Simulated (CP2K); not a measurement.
# Ge2H6 (digermane) at AM1

What is the vertical ionisation energy of Ge2H6 (digermane) at AM1? 

Program for the calculation: CP2K 2026.2.

3 further runs of the same task are left out: 3 set aside as unsound or not needed.

**1. Starting point**

The species is Ge2H6 (8 atoms), meant as a singlet with charge 0. As SMILES, `[GeH3][GeH3]`. Geometry: relaxed at PBE0-D4/def2-TZVP.

Bond lengths: Ge1–Ge2 2.420 Å, Ge1–H3 1.537 Å, Ge1–H4 1.537 Å, Ge1–H5 1.537 Å, Ge2–H6 1.537 Å, Ge2–H7 1.537 Å, Ge2–H8 1.537 Å. Some angles: Ge1–Ge2–H6 110.3°, Ge1–Ge2–H7 110.3°, Ge1–Ge2–H8 110.3°, Ge2–Ge1–H3 110.3°, Ge2–Ge1–H4 110.3°, Ge2–Ge1–H5 110.3°, H6–Ge2–H7 108.6°, H6–Ge2–H8 108.6°, H7–Ge2–H8 108.6°, H3–Ge1–H4 108.6°.

**2. The energy at AM1**

File run.inp:

```
&FORCE_EVAL
   METHOD Quickstep
   &DFT
      ! Quickstep
      &QS
         METHOD AM1
         EPS_DEFAULT 1.0E-10
         &SE
            &COULOMB
               CUTOFF [angstrom] 50
               RC_RANGE [angstrom] 0
            &END COULOMB
            &EXCHANGE
               CUTOFF [angstrom] 50
               RC_RANGE [angstrom] 0
            &END EXCHANGE
         &END SE
      &END QS
      ! no periodic images
      &POISSON
         PERIODIC NONE
         POISSON_SOLVER ANALYTIC
      &END POISSON
      ! SCF settings
      &SCF
         SCF_GUESS ATOMIC
         EPS_SCF 1.0E-07
         MAX_SCF 80
         ADDED_MOS 2
         &DIAGONALIZATION
            ALGORITHM STANDARD
         &END DIAGONALIZATION
         &MIXING
            METHOD DIRECT_P_MIXING
            ALPHA 0.4
         &END MIXING
      &END SCF
      ! extra output
      &PRINT
         &MOMENTS
            PERIODIC F
            REFERENCE COM
            MAX_MOMENT 1
         &END MOMENTS
         &MO ON
            ENERGIES T
            OCCUPATION_NUMBERS T
            NDIGITS 6
            &EACH
               QS_SCF 0
            &END EACH
            ADD_LAST NUMERIC
         &END MO
         &HIRSHFELD OFF
         &END HIRSHFELD
      &END PRINT
   &END DFT
   &SUBSYS
      &CELL
         ABC 20.2 19.2 20.1
         PERIODIC NONE
      &END CELL
      &COORD
         Ge     9.531430     9.879775     9.021420
         Ge    10.669730     9.315955    11.081320
         H      9.740050     8.772635     7.975540
         H      8.023110    10.040185     9.271280
         H     10.077370    11.199835     8.453480
         H     10.468010    10.426965    12.124460
         H     12.176890     9.147405    10.829860
         H     10.118050     8.000165    11.653600
      &END COORD
   &END SUBSYS
&END FORCE_EVAL

&GLOBAL
   PROJECT run
   RUN_TYPE ENERGY
   PRINT_LEVEL MEDIUM
&END GLOBAL
```

Started as:

```sh
OMP_NUM_THREADS=1 cp2k.psmp -i run.inp -o run.out
```

Output:

```text
CP2K| version string:                                       CP2K version 2026.2
[...]
 GLOBAL| Method name                                                        CP2K
[...]
 GLOBAL| Run type                                                         ENERGY
[...]
                             - Atoms:                                          8
[...]
                             - Spherical basis functions:                     14
[...]
 Number of electrons:                                                         14
[...]
     1 P_Mix/Diag. 0.40E+00    0.0     0.85245821        -6.6426050210 -6.64E+00
[...]
    21 DIIS/Diag.  0.69E-07    0.0     0.00000004        -9.0183620372 -9.06E-14
  *** SCF run converged in    21 steps ***
  Core-core repulsion energy [eV]:                            426.99153603479539
  Core Hamiltonian energy [eV]:                              -345.01870603549901
  Two-electron integral energy [eV]:                         -654.74988229923099
  Electronic energy [eV]:                                    -672.39364718511456
  Total energy [eV]:                                         -245.40211115031914
  Atomic reference energy [eV]:                               247.11383632429090
  Heat of formation [kcal/mol]:                                39.47332337690514
[...]
 SE_DIPOLE| Moment [Debye]          0.00000293      -0.00000354      -0.00000230
 SE_DIPOLE| Derivative [a.u.]       0.00000000       0.00000000       0.00000000
 ENERGY| Total FORCE_EVAL ( QS ) energy [hartree]             -9.018362037151304
[...]
```

It took 0.84 s on 1 thread of Intel Xeon Platinum 8488C (Sapphire Rapids), shared host; peak memory 0.19 GiB.

**3. The doublet cation at the same level**

File gas.inp:

```
&GLOBAL
    PROJECT_NAME gas
    RUN_TYPE ENERGY
    PRINT_LEVEL MEDIUM
&END GLOBAL

&FORCE_EVAL
    METHOD QUICKSTEP
    &DFT
        CHARGE 1
        MULTIPLICITY 2
        UKS T
        &QS
            METHOD AM1
            EPS_DEFAULT 1.0E-10
            &SE
                &COULOMB
                    CUTOFF [angstrom] 50
                    RC_RANGE [angstrom] 0
                &END COULOMB
                &EXCHANGE
                    CUTOFF [angstrom] 50
                    RC_RANGE [angstrom] 0
                &END EXCHANGE
            &END SE
        &END QS
        &POISSON
            PERIODIC NONE
            POISSON_SOLVER ANALYTIC
        &END POISSON
        &SCF
            SCF_GUESS ATOMIC
            EPS_SCF 1.0E-07
            MAX_SCF 80
            ADDED_MOS 2
            &DIAGONALIZATION
                ALGORITHM STANDARD
            &END DIAGONALIZATION
            &MIXING
                METHOD DIRECT_P_MIXING
                ALPHA 0.4
            &END MIXING
        &END SCF
        &PRINT
            &MOMENTS
                PERIODIC F
                REFERENCE COM
                MAX_MOMENT 1
            &END MOMENTS
            &MO ON
                ENERGIES T
                OCCUPATION_NUMBERS T
                NDIGITS 6
                &EACH
                    QS_SCF 0
                &END EACH
                ADD_LAST NUMERIC
            &END MO
            &HIRSHFELD OFF
            &END HIRSHFELD
        &END PRINT
    &END DFT
    &SUBSYS
        &CELL
            ABC 20.2 19.2 20.1
            PERIODIC NONE
        &END CELL
        &COORD
            Ge     9.531430     9.879775     9.021420
            Ge    10.669730     9.315955    11.081320
            H      9.740050     8.772635     7.975540
            H      8.023110    10.040185     9.271280
            H     10.077370    11.199835     8.453480
            H     10.468010    10.426965    12.124460
            H     12.176890     9.147405    10.829860
            H     10.118050     8.000165    11.653600
        &END COORD
    &END SUBSYS
&END FORCE_EVAL
```

Started as:

```sh
OMP_NUM_THREADS=1 cp2k.psmp gas.inp > gas.out
```

Output:

```text
CP2K| version string:                                       CP2K version 2026.2
[...]
 GLOBAL| Method name                                                        CP2K
[...]
 GLOBAL| Run type                                                         ENERGY
[...]
                             - Atoms:                                          8
[...]
                             - Spherical basis functions:                     14
[...]
 Number of electrons:                                                          7
[...]
     1 P_Mix/Diag. 0.40E+00    0.0     0.42433967        -6.3360540444 -6.34E+00
[...]
    20 DIIS/Diag.  0.39E-07    0.0     0.00000004        -8.6573656387 -1.58E-13
  *** SCF run converged in    20 steps ***
  Core-core repulsion energy [eV]:                            426.99153603479539
  Core Hamiltonian energy [eV]:                              -322.27048205009788
  Two-electron integral energy [eV]:                         -680.59990713333548
  Electronic energy [eV]:                                    -662.57043561676562
  Total energy [eV]:                                         -235.57889958197026
  Atomic reference energy [eV]:                               247.11383632429090
  Heat of formation [kcal/mol]:                               266.00198155950125
[...]
 SE_DIPOLE| Moment [Debye]          0.00001140      -0.00001390      -0.00001213
 SE_DIPOLE| Derivative [a.u.]       0.00000000       0.00000000       0.00000000
 ENERGY| Total FORCE_EVAL ( QS ) energy [hartree]             -8.657365638727338
[...]
```

Wall time 0.89 s (1 thread of Intel Xeon Platinum 8488C (Sapphire Rapids), shared host); peak memory 0.19 GiB.

**4. What came out**

At AM1:

```
                                          quantity           value
                       singlet Ge2H6: total energy     -9.01836 Eh
                      singlet Ge2H6: dipole moment          0.00 D
                        singlet Ge2H6: HOMO energy        -9.96 eV
                        singlet Ge2H6: LUMO energy        -1.26 eV
                      singlet Ge2H6: HOMO–LUMO gap         8.70 eV
                  singlet Ge2H6: heat of formation   39.5 kcal/mol
                      doublet cation: total energy     -8.65737 Eh
doublet cation: HOMO energy (highest over α and β)       -16.19 eV
 doublet cation: LUMO energy (lowest over α and β)        -9.68 eV
                 doublet cation: heat of formation  266.0 kcal/mol
vertical ionisation energy (to the doublet cation)        9.823 eV
```

**Reading.** The vertical ionisation energy comes to 9.82 eV (948 kJ/mol).
